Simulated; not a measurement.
# TiSiMo4: one candidate of a structure search, part 2 of 3

Where does this trial cell of TiSiMo4 go when cell and atoms are let free?

DFT PBE, scalar-relativistic, plane waves, PAW. Earlier steps stand in the parts before.

### Step 3. Coarse relaxation

Input file input.yaml:

```yaml
crystal:
  lattice:
    - [3.62731517, 0.0, 0.0]
    - [0.0, 3.62731517, 0.0]
    - [0.0, 0.0, 6.24010213]
  atoms:
    - { symbol: Ti, position: [0.0, 0.0, 0.0] }
    - { symbol: Si, position: [0.5, 0.5, 0.5] }
    - { symbol: Mo, position: [0.5, 0.5, 0.78163171] }
    - { symbol: Mo, position: [0.5, 0.5, 0.21836829] }
    - { symbol: Mo, position: [0.5, 0.0, 0.5] }
    - { symbol: Mo, position: [0.0, 0.5, 0.5] }
basis:
  ecutwfc: 420
kpoints:
  mp_grid: { grid: [6, 6, 4] }
hamiltonian:
  xc: pbe
scf:
  occupations: { method: gaussian, width: 0.1 }
  lower_state_search: "off"
output:
  forces: true
  stress: true
  eigenvalues: true
relax:
  adjacent_minimum: "off"
  f_tol: 0.04
  max_steps: 70
  cell: { stress_tol: 0.4 }
```

Launch:

```console
$ dft run input.yaml --threads 1 --pin off --max-ram 2560MiB --backend cpu --events-out ev --progress --plain --runs-dir out
```

Output:

```text
Warning: RAYON_NUM_THREADS=1 ignored (pool sized by the plan → 1); use --threads N
Engine: dft, aarch64-unknown-linux-gnu
Pseudopotentials: kind: paw
Pseudopotential: Ti, paw, valence charge 12, recommended cutoff 420 eV (normal), Ti.paw
Pseudopotential: Si, paw, valence charge 4, recommended cutoff 420 eV (normal), Si.paw
Pseudopotential: Mo, paw, valence charge 14, recommended cutoff 420 eV (normal), Mo.paw
Functional definition: PBE
  parameter kappa = 0.804
  parameter beta = 0.06672455060314922
  exchange = pbe_x(kappa = kappa, mu = beta*pi^2/3)
  correlation = pbe_c(beta = beta)
Crystal: 6 atoms, lattice volume = 82.104 Å³
Basis set: ecut = 420 eV, 1573 PW (Γ), exchange–correlation on 50×50×90 points (8 copies of the dense FFT grid, shifted against one another)
Bands: 44, of which v1, the nominal top of the filled ones, is band 36 counted from 1 (35 counted from 0)
Symmetry: 16 space group operations
Space group: P4/mmm (ITA 123), of the structure as read, at distance tolerance 4.3e-5 Å
k-points: 30 of 144
Non-local potential: Ti, projectors of the file, l = 0: 3, l = 1: 2, l = 2: 3, l = 3: 1
Non-local potential: Si, projectors of the file, l = 0: 2, l = 1: 2, l = 2: 2
Non-local potential: Mo, projectors of the file, l = 0: 3, l = 1: 2, l = 2: 2, l = 3: 1
PAW form: soft (Blöchl's): semilocal exchange-correlation on the pseudo side does not see the compensation charge
PAW one-centre angular grid: Ti, 590 points (default); XC on 64 Gauss nodes
PAW one-centre angular grid: Si, 110 points (default); XC on 64 Gauss nodes
PAW one-centre angular grid: Mo, 590 points (default); XC on 64 Gauss nodes
Initial density: superposition of atomic densities (neutral atoms: chi_scale 0, normalization atom), corrected by the library's trained network
Initial wavefunctions: pseudopotential atomic-orbital guess
Functional: x = pbe(κ = 0.804, μ = 0.2195149727645171), c = pbe(β = 0.06672455060314922)
SCF iter   1: F=—  HF=-22926.361652 eV  |F-HF|=—  |Δ(HF+E_count)|=         —  Δρ=3.77e-2  dr2=4.01e0  ethr=1.77e-3  ⟨swp⟩=5.2  Hψ=5571  notcnv=0
preconditioner: auto → Kerker (q_TF=auto, 2.669 Å⁻¹)  [metal: Δε(μ)=0.011 eV  Ē_g=4.731 eV  σ=0.100 eV  W_gap=0.06  n_scr=36 (ndim 8)  ℏωp=23.2 eV  f_vac=0.000  D(μ)=7.03/eV (n_scr^D=82)]
SCF iter   2: F=—  HF=-22926.191675 eV  |F-HF|=—  |Δ(HF+E_count)|=   1.70e-1  Δρ=1.97e-2  dr2=1.15e0  ethr=1.77e-3  ⟨swp⟩=2.0  Hψ=1701  notcnv=0  defer=26
SCF iter   3: F=—  HF=-22926.117502 eV  |F-HF|=—  |Δ(HF+E_count)|=   7.42e-2  Δρ=2.66e-3  dr2=1.09e-2  ethr=1.60e-3  ⟨swp⟩=2.0  Hψ=1490  notcnv=0  defer=28
SCF iter   4: F=—  HF=-22926.115703 eV  |F-HF|=—  |Δ(HF+E_count)|=   1.80e-3  Δρ=6.30e-4  dr2=4.25e-4  ethr=1.52e-5  ⟨swp⟩=2.1  Hψ=1839  notcnv=0  defer=42
SCF iter   5: F=—  HF=-22926.115626 eV  |F-HF|=—  |Δ(HF+E_count)|=   7.70e-5  Δρ=2.00e-4  dr2=5.25e-5  ethr=5.90e-7  ⟨swp⟩=2.0  Hψ=1848  notcnv=0  defer=42
SCF iter   6: F=—  HF=-22926.115325 eV  |F-HF|=—  |Δ(HF+E_count)|=   3.02e-4  Δρ=4.89e-5  dr2=2.83e-6  ethr=7.29e-8  ⟨swp⟩=2.0  Hψ=1645  notcnv=0  defer=43
SCF iter   7: F=—  HF=-22926.115325 eV  |F-HF|=—  |Δ(HF+E_count)|=   2.10e-7  Δρ=9.88e-6  dr2=1.19e-7  ethr=3.92e-9  ⟨swp⟩=2.0  Hψ=1615  notcnv=0  defer=43
SCF iter   8: F=-22926.115325 eV  HF=-22926.115325 eV  |F-HF|=4.42e-9  |Δ(HF+E_count)|=   1.75e-9  Δρ=2.77e-6  dr2=8.56e-9  ethr=1.39e-10  ⟨swp⟩=9.2  Hψ=4853  notcnv=0
SCF 1 converged in 8 iterations: F = -22926.115325 eV  dr2 = 8.56e-9
relax step   1: F+E_penalty+E_count = -22926.11532474 eV  Δ(F+E_penalty+E_count) = +0.000e0 eV  max|allowed force component| = 2.780e1 eV/Å  Δτ_max = 0.0000 Å  P = +164.795 GPa  Ω = 82.104 Å³  (8 SCF iters, dr2 threshold 1.00e-7 eV, accepted)
Crystal: 6 atoms, lattice volume = 93.262 Å³
Basis set: ecut = 420 eV, 1837 PW (Γ), exchange–correlation on 50×50×90 points (8 copies of the dense FFT grid, shifted against one another)
Initial density: handed on by an earlier stage of this run
Initial wavefunctions: those handed on with the density
SCF iter   1: F=—  HF=-22941.698719 eV  |F-HF|=—  |Δ(HF+E_count)|=         —  Δρ=5.22e-2  dr2=9.76e0  ethr=3.10e-3  ⟨swp⟩=8.8  Hψ=5459  notcnv=0
preconditioner: auto → Kerker (q_TF=auto, 2.613 Å⁻¹)  [metal: Δε(μ)=0.031 eV  Ē_g=4.106 eV  σ=0.100 eV  W_gap=0.17  n_scr=36 (ndim 8)  ℏωp=21.8 eV  f_vac=0.000  D(μ)=5.66/eV (n_scr^D=50)]
SCF iter   2: F=—  HF=-22941.183996 eV  |F-HF|=—  |Δ(HF+E_count)|=   5.15e-1  Δρ=2.89e-2  dr2=3.28e0  ethr=3.10e-3  ⟨swp⟩=1.5  Hψ=1589  notcnv=0  defer=6
SCF iter   3: F=—  HF=-22940.898260 eV  |F-HF|=—  |Δ(HF+E_count)|=   2.86e-1  Δρ=3.75e-3  dr2=7.00e-3  ethr=3.10e-3  ⟨swp⟩=2.2  Hψ=1883  notcnv=0  defer=11
SCF iter   4: F=—  HF=-22940.897667 eV  |F-HF|=—  |Δ(HF+E_count)|=   5.94e-4  Δρ=9.65e-4  dr2=9.53e-4  ethr=9.72e-6  ⟨swp⟩=2.2  Hψ=2480  notcnv=0  defer=40
SCF iter   5: F=—  HF=-22940.897519 eV  |F-HF|=—  |Δ(HF+E_count)|=   1.47e-4  Δρ=2.29e-4  dr2=6.46e-5  ethr=1.32e-6  ⟨swp⟩=2.0  Hψ=1543  notcnv=0  defer=40
SCF iter   6: F=—  HF=-22940.897433 eV  |F-HF|=—  |Δ(HF+E_count)|=   8.61e-5  Δρ=6.70e-5  dr2=5.81e-6  ethr=8.97e-8  ⟨swp⟩=2.0  Hψ=1597  notcnv=0  defer=40
SCF iter   7: F=-22940.897433 eV  HF=-22940.897433 eV  |F-HF|=1.53e-7  |Δ(HF+E_count)|=   2.29e-7  Δρ=1.56e-5  dr2=3.64e-7  ethr=8.33e-10  ⟨swp⟩=10.3  Hψ=5942  notcnv=0
SCF 2 converged in 7 iterations: F = -22940.897433 eV  dr2 = 3.64e-7
relax step   2: F+E_penalty+E_count = -22940.89743288 eV  Δ(F+E_penalty+E_count) = -1.478e1 eV  max|allowed force component| = 9.529e0 eV/Å  Δτ_max = 0.1855 Å  P = +78.413 GPa  Ω = 93.262 Å³  energy of the carried Pulay correction = -4.476e-3 eV  (7 SCF iters, dr2 threshold 6.00e-7 eV, accepted)
Crystal: 6 atoms, lattice volume = 103.520 Å³
Basis set: ecut = 420 eV, 2045 PW (Γ), exchange–correlation on 50×50×90 points (8 copies of the dense FFT grid, shifted against one another)
SCF iter   1: F=—  HF=-22946.471589 eV  |F-HF|=—  |Δ(HF+E_count)|=         —  Δρ=2.51e-2  dr2=2.44e0  ethr=3.10e-3  ⟨swp⟩=9.8  Hψ=5675  notcnv=0
preconditioner: auto → Kerker (q_TF=auto, 2.568 Å⁻¹)  [metal: Δε(μ)=0.029 eV  Ē_g=3.894 eV  σ=0.100 eV  W_gap=0.16  n_scr=36 (ndim 8)  ℏωp=20.6 eV  f_vac=0.000  D(μ)=6.39/eV (n_scr^D=66)]
SCF iter   2: F=—  HF=-22946.279249 eV  |F-HF|=—  |Δ(HF+E_count)|=   1.92e-1  Δρ=1.32e-2  dr2=6.94e-1  ethr=3.10e-3  ⟨swp⟩=1.0  Hψ=1561  notcnv=0
SCF iter   3: F=—  HF=-22946.195289 eV  |F-HF|=—  |Δ(HF+E_count)|=   8.40e-2  Δρ=1.73e-3  dr2=4.07e-3  ethr=9.64e-4  ⟨swp⟩=2.2  Hψ=1864  notcnv=0  defer=11
SCF iter   4: F=—  HF=-22946.194296 eV  |F-HF|=—  |Δ(HF+E_count)|=   9.93e-4  Δρ=5.02e-4  dr2=3.62e-4  ethr=5.65e-6  ⟨swp⟩=2.0  Hψ=2025  notcnv=0  defer=38
SCF iter   5: F=—  HF=-22946.194563 eV  |F-HF|=—  |Δ(HF+E_count)|=   2.67e-4  Δρ=1.41e-4  dr2=3.75e-5  ethr=5.03e-7  ⟨swp⟩=2.0  Hψ=2222  notcnv=0  defer=39
SCF iter   6: F=—  HF=-22946.194557 eV  |F-HF|=—  |Δ(HF+E_count)|=   6.37e-6  Δρ=5.04e-5  dr2=3.97e-6  ethr=5.21e-8  ⟨swp⟩=2.0  Hψ=1555  notcnv=0  defer=39
SCF iter   7: F=-22946.194556 eV  HF=-22946.194556 eV  |F-HF|=7.00e-8  |Δ(HF+E_count)|=   6.40e-7  Δρ=1.06e-5  dr2=1.79e-7  ethr=8.33e-10  ⟨swp⟩=9.5  Hψ=5664  notcnv=0
the search or the solves at the SCF's close seem to have found levels that the self-consistency loop had missed (the run counts 1). By its estimate they hold under 1e-12 electrons; where the run keeps them, the occupations were computed again with them
SCF 3 converged in 7 iterations: F = -22946.194556 eV  dr2 = 1.79e-7
relax step   3: F+E_penalty+E_count = -22946.19455591 eV  Δ(F+E_penalty+E_count) = -5.297e0 eV  max|allowed force component| = 4.925e0 eV/Å  Δτ_max = 0.0859 Å  P = +39.988 GPa  Ω = 103.520 Å³  energy of the carried Pulay correction = -8.119e-3 eV  (7 SCF iters, dr2 threshold 6.00e-7 eV, accepted)
[... from here on, the SCF cycles and remarks between the steps are left out ...]
relax step   4: F+E_penalty+E_count = -22948.74316189 eV  Δ(F+E_penalty+E_count) = -2.549e0 eV  max|allowed force component| = 5.220e-1 eV/Å  Δτ_max = 0.0948 Å  P = +17.915 GPa  Ω = 113.309 Å³  energy of the carried Pulay correction = -1.125e-2 eV  (7 SCF iters, dr2 threshold 6.00e-7 eV, accepted)
relax step   5: F+E_penalty+E_count = -22949.38294927 eV  Δ(F+E_penalty+E_count) = -6.398e-1 eV  max|allowed force component| = 1.686e0 eV/Å  Δτ_max = 0.0199 Å  P = +0.052 GPa  Ω = 125.437 Å³  energy of the carried Pulay correction = -1.472e-2 eV  (7 SCF iters, dr2 threshold 6.00e-7 eV, accepted)
relax step   6: F+E_penalty+E_count = -22949.44274688 eV  Δ(F+E_penalty+E_count) = -5.980e-2 eV  max|allowed force component| = 1.639e-1 eV/Å  Δτ_max = 0.0397 Å  P = +0.797 GPa  Ω = 125.215 Å³  energy of the carried Pulay correction = -1.466e-2 eV  (6 SCF iters, dr2 threshold 6.00e-7 eV, accepted)
relax step   7: F+E_penalty+E_count = -22949.45601672 eV  Δ(F+E_penalty+E_count) = -1.327e-2 eV  max|allowed force component| = 1.381e-1 eV/Å  Δτ_max = 0.0019 Å  P = +0.004 GPa  Ω = 125.883 Å³  energy of the carried Pulay correction = -1.484e-2 eV  (6 SCF iters, dr2 threshold 6.00e-7 eV, accepted)
relax step   8: F+E_penalty+E_count = -22949.45644634 eV  Δ(F+E_penalty+E_count) = -4.296e-4 eV  max|allowed force component| = 3.864e-3 eV/Å  Δτ_max = 0.0028 Å  P = -0.002 GPa  Ω = 125.841 Å³  energy of the carried Pulay correction = -1.483e-2 eV  (6 SCF iters, dr2 threshold 6.00e-7 eV, accepted)
relax step   9: F+E_penalty+E_count = -22949.70578461 eV  Δ(F+E_penalty+E_count) = -2.493e-1 eV  max|allowed force component| = 2.950e-3 eV/Å  Δτ_max = 0.0000 Å  P = +2.977 GPa  Ω = 125.841 Å³  stress off target by 3.91e0 GPa  SCF on the basis re-selected at this cell (its energy is not comparable with the rows above)  (7 SCF iters)
relax step  10: F+E_penalty+E_count = -22949.74149546 eV  Δ(F+E_penalty+E_count) = -3.571e-2 eV  max|allowed force component| = 1.144e-3 eV/Å  Δτ_max = 0.0020 Å  P = +0.610 GPa  Ω = 128.425 Å³  energy of the carried Pulay correction = -4.826e-4 eV  (6 SCF iters, dr2 threshold 6.00e-7 eV, accepted)
relax step  11: F+E_penalty+E_count = -22949.74255856 eV  Δ(F+E_penalty+E_count) = -1.063e-3 eV  max|allowed force component| = 8.555e-4 eV/Å  Δτ_max = 0.0007 Å  P = -0.306 GPa  Ω = 129.515 Å³  energy of the carried Pulay correction = -7.133e-4 eV  (6 SCF iters, dr2 threshold 6.00e-7 eV, accepted)
relax step  12: F+E_penalty+E_count = -22949.74317077 eV  Δ(F+E_penalty+E_count) = -6.122e-4 eV  max|allowed force component| = 2.236e-4 eV/Å  Δτ_max = 0.0002 Å  P = -0.003 GPa  Ω = 129.146 Å³  energy of the carried Pulay correction = -6.334e-4 eV  (6 SCF iters, dr2 threshold 4.83e-7 eV, accepted)
iter 1 solved again at ethr=9.97e-7 eV; its pass at ethr=3.10e-3 eV (dr2=7.18e-4 eV) is discarded
SCF iter   1: F=—  HF=-22949.743415 eV  |F-HF|=—  |Δ(HF+E_count)|=         —  Δρ=1.47e-4  dr2=8.35e-7  ethr=9.97e-7  ⟨swp⟩=3.0  Hψ=7829  notcnv=0
eigensolver tolerance schedule: the retry pair's looser diagonalisation over-reported the residual by 859.56 of it (diagonalisation noise at 0.38 of the residual, at the tolerance the schedule requests for it); recorded, not acted on — ethr = c·dr2/N_el stays at c = 1.0e-1
preconditioner: auto → Kerker (q_TF=auto, 2.475 Å⁻¹)  [metal: Δε(μ)=0.013 eV  Ē_g=3.366 eV  σ=0.100 eV  W_gap=0.07  n_scr=36 (ndim 8)  ℏωp=18.5 eV  f_vac=0.000  D(μ)=5.92/eV (n_scr^D=50)]
SCF iter   2: F=—  HF=-22949.743691 eV  |F-HF|=—  |Δ(HF+E_count)|=   2.76e-4  Δρ=7.47e-5  dr2=2.33e-7  ethr=1.16e-9  ⟨swp⟩=2.1  Hψ=2251  notcnv=0
SCF iter   3: F=—  HF=-22949.743725 eV  |F-HF|=—  |Δ(HF+E_count)|=   3.34e-5  Δρ=4.68e-6  dr2=8.34e-9  ethr=3.24e-10  ⟨swp⟩=2.1  Hψ=2401  notcnv=0
iter 4 did not close the SCF: its close was put off for the readings that it lacked (scf_convergence_deferred on its scf_iter line)
SCF iter   4: F=-22949.743725 eV  HF=-22949.743725 eV  |F-HF|=9.02e-10  |Δ(HF+E_count)|=   1.05e-7  Δρ=7.32e-7  dr2=1.26e-9  ethr=1.16e-11  ⟨swp⟩=1.4  Hψ=1339  notcnv=0
iter 5 did not close the SCF: its close was put off for the readings that it lacked (scf_convergence_deferred on its scf_iter line)
SCF iter   5: F=-22949.743725 eV  HF=-22949.743725 eV  |F-HF|=8.00e-11  |Δ(HF+E_count)|=  7.28e-12  Δρ=2.15e-7  dr2=1.21e-10  ethr=1.76e-12  ⟨swp⟩=1.1  Hψ=1322  notcnv=0
SCF iter   6: F=-22949.743725 eV  HF=-22949.743725 eV  |F-HF|=1.09e-11  |Δ(HF+E_count)|=  7.28e-12  Δρ=7.65e-8  dr2=1.55e-11  ethr=1.00e-12  ⟨swp⟩=2.2  Hψ=3240  notcnv=0
SCF 13 converged in 6 iterations: F = -22949.743725 eV  dr2 = 1.55e-11
relax step  13: F+E_penalty+E_count = -22949.74372463 eV  Δ(F+E_penalty+E_count) = -5.539e-4 eV  max|allowed force component| = 3.224e-4 eV/Å  Δτ_max = 0.0000 Å  P = -0.010 GPa  Ω = 129.146 Å³  stress off target by 1.11e-2 GPa  SCF on the basis re-selected at this cell (its energy is not comparable with the rows above)  (6 SCF iters)
basis re-selected at this cell: Δ(F+E_penalty+E_count) = -5.539e-4 eV, ΔP = -0.007 GPa vs the last step (what re-selecting the basis moved, of the pressure what is left beyond the Pulay correction that the steps carried, after the strain that the cell walked since its last selection, with what the two solves' SCF thresholds leave and, on support functions, any second-order correction that the steps lacked; it is no measure of the basis error at this ecutwfc). This SCF's stress stands 1.11e-2 GPa from its target on what of the cell is left free (relax.cell.stress_tol is 4.00e-1 GPa) and its largest allowed force component is 3.22e-4 eV/Å (relax.f_tol is 4.00e-2 eV/Å): within both
SCF converged after 6 iterations
Free energy (F): -22949.743725 eV
Harris-Foulkes:  -22949.743725 eV  (|F-HF|=1.09e-11)
Internal energy: -22949.714145 eV  (E = F + TS)
E sigma→0 (E₀):  -22949.728935 eV
Entropy (-TS):   -0.029579 eV (-4.930 meV/atom)
Fermi energy:    11.802759 eV
--- Per-component energies (eV) ---
  E_band       = -872.600176
  E_kinetic    = 2073.822062
  E_local      = -6120.745821  (includes V_loc(G=0)·N_el)
  E_nonlocal   = 618.791273
  E_hartree    = 2191.425289
  E_xc         = -879.630902
  E_vxc        = -1074.897743  (∫ρ·V_xc dr)
  E_paw        = -14368.542329  (= ΣΔE_a)
  E_vpaw       = -752.420810  (= ΣTr[D̂ρ^β])
  E_aug_tail   = 0.000279  (compensation charges beyond the density's cutoff)
  E_ewald      = -6464.833997
  E_smearing   = -0.029579  (= −TS)
  E_closure    = 0.000000  (closes the sum)
  Σ components = -22949.743725   (vs F -22949.743725, Δ=0.00e0)
--- Forces (eV/Å), atoms counted from 1 ---
  atom   1  Ti     0.00000000     0.00000000     0.00000000
  atom   2  Si     0.00000000     0.00000000     0.00000000
  atom   3  Mo     0.00000000     0.00000000     0.00032241
  atom   4  Mo     0.00000000     0.00000000    -0.00032241
  atom   5  Mo    -0.00000000     0.00000000     0.00000000
  atom   6  Mo    -0.00000000     0.00000000     0.00000000
  max |Σ_I F_I| component: 2.05e-29 eV/Å
--- Stress (GPa, compression-positive) ---
       -0.011125       0.000000       0.000000
        0.000000      -0.011125       0.000000
        0.000000       0.000000      -0.006960
  P = ⅓ Tr σ = -0.0097 GPa (-0.097 kbar)
--- Band table (eV; the first three rows and the last of 30) ---
  k-point 0: bands = ["-49.3997", "-48.9005", "-48.8511", "-48.5860", "-46.0381", "-25.1384", "-23.2942", "-23.2942", "-23.1451", "-23.1451", "-23.0014", "-22.9298", "-22.8751", "-22.8751", "-22.6959", "-22.6959", "-22.2634", "-22.2036", "-22.2036", "-21.6782", "1.8090", "7.2901", "8.6980", "8.7136", "8.7136", "9.2075", "9.3784", "9.4864", "9.4864", "9.5195", "9.9068", "10.5161", "11.4779", "11.7549", "11.8229", "12.0754", "12.1803", "12.1803", "12.5933", "12.5933", "12.7487", "12.7723", "12.9378", "12.9378"]
  k-point 1: bands = ["-49.3992", "-48.9014", "-48.8511", "-48.5856", "-46.0381", "-25.1383", "-23.2765", "-23.2765", "-23.1676", "-23.1676", "-22.9928", "-22.9298", "-22.8775", "-22.8775", "-22.6886", "-22.6886", "-22.2635", "-22.2036", "-22.2036", "-21.6889", "1.9455", "7.4301", "8.0247", "8.4702", "8.4702", "8.7238", "9.2293", "9.5184", "10.0040", "10.0040", "10.1968", "10.4333", "11.4701", "11.8297", "11.8879", "11.9627", "11.9627", "12.2826", "12.2826", "12.5075", "12.8469", "12.9399", "12.9399", "13.0946"]
  k-point 2: bands = ["-49.3987", "-48.9023", "-48.8511", "-48.5852", "-46.0381", "-25.1381", "-23.2448", "-23.2448", "-23.2041", "-23.2041", "-22.9841", "-22.9298", "-22.8796", "-22.8796", "-22.6817", "-22.6817", "-22.2636", "-22.2036", "-22.2036", "-21.6998", "2.0972", "7.2252", "7.8240", "8.3210", "8.3210", "8.7511", "8.7712", "9.7131", "10.2032", "10.3531", "10.8312", "10.8312", "11.0109", "11.0757", "11.0757", "11.8305", "11.9576", "12.4249", "12.4249", "12.7868", "12.7868", "12.9459", "13.2022", "13.5652"]
  k-point 29: bands = ["-49.3984", "-48.8742", "-48.8742", "-48.5862", "-46.0379", "-25.1329", "-23.3510", "-23.2738", "-23.2738", "-23.1160", "-22.9369", "-22.9369", "-22.9324", "-22.8097", "-22.6992", "-22.6992", "-22.2631", "-22.2037", "-22.2037", "-21.6791", "5.0974", "6.3067", "6.5370", "6.5370", "8.7677", "8.7677", "8.9958", "9.8283", "10.6864", "10.6864", "11.1011", "11.2464", "11.2879", "11.2879", "11.2917", "11.7256", "12.0561", "12.0561", "12.7301", "12.7301", "12.7436", "12.9789", "13.0599", "13.2389"]
--- Relaxed structure (11 steps of the walk, 11 accepted, 2 SCFs on fresh bases) ---
  F+E_penalty+E_count = -22949.74372463 eV   max|allowed force component| = 3.224e-4 eV/Å   (the final SCF, on the basis selected at the relaxed cell)
  cell:  # Å, volume = 129.1464 Å³
    - [4.396847377162909, -1.858475168943107e-33, 0.0]
    - [-5.726112682689574e-34, 4.396847377162909, 0.0]
    - [0.0, 0.0, 6.680352166375463]
  atoms:
    - { symbol: Ti, position: [-3.026788884374821e-35, -4.823202130169014e-37, 0.0] }
    - { symbol: Si, position: [0.5, 0.5, 0.5] }
    - { symbol: Mo, position: [0.5, 0.5, 0.8437663457799157] }
    - { symbol: Mo, position: [0.5, 0.5, 0.15623365422008412] }
    - { symbol: Mo, position: [0.5, -2.3489480474921468e-36, 0.5] }
    - { symbol: Mo, position: [-2.4758744193387177e-36, 0.5, 0.5] }
```

It took 1.7 min on 1 thread of Arm Neoverse V2, shared host; peak memory 0.47 GiB.

The steps of the relaxation:

| step | energy from step 1 (eV/cell) | largest force component (eV/Å) | pressure (GPa) | volume (Å³) |
| --- | --- | --- | --- | --- |
| 1 | 0.0000 | 27.7956 | 164.79 | 82.10 |
| 2 | -14.7821 | 9.5288 | 78.41 | 93.26 |
| 3 | -20.0792 | 4.9245 | 39.99 | 103.52 |
| 4 | -22.6278 | 0.5220 | 17.92 | 113.31 |
| 5 | -23.2676 | 1.6861 | 0.05 | 125.44 |
| 6 | -23.3274 | 0.1639 | 0.80 | 125.21 |
| 7 | -23.3407 | 0.1381 | 0.00 | 125.88 |
| 8 | -23.3411 | 0.0039 | 0.00 | 125.84 |
| 9 | -23.5905 | 0.0029 | 2.98 | 125.84 |
| 10 | -23.6262 | 0.0011 | 0.61 | 128.42 |
| 11 | -23.6272 | 0.0009 | -0.31 | 129.52 |
| 12 | -23.6278 | 0.0002 | 0.00 | 129.15 |
| 13 | -23.6284 | 0.0003 | -0.01 | 129.15 |

Step 1 is the start. Steps 9, 13 each repeat the geometry before them on a plane-wave basis chosen anew, so the energy can jump there without any move.

|  | before | after | change |
| --- | --- | --- | --- |
| a (Å) | 3.627 | 4.397 | +21.2 % |
| b (Å) | 3.627 | 4.397 | +21.2 % |
| c (Å) | 6.240 | 6.680 | +7.1 % |
| volume (Å³/atom) | 13.68 | 21.52 | +57.3 % |
| shortest distance (Å) | 1.757 | 2.087 | +18.8 % |
| space group (0.01 Å) | P4/mmm | P4/mmm | same |

The run keeps the 16 symmetry operations of the start, so it could not have lowered the symmetry.

(Part 2 of 3 ends here.)
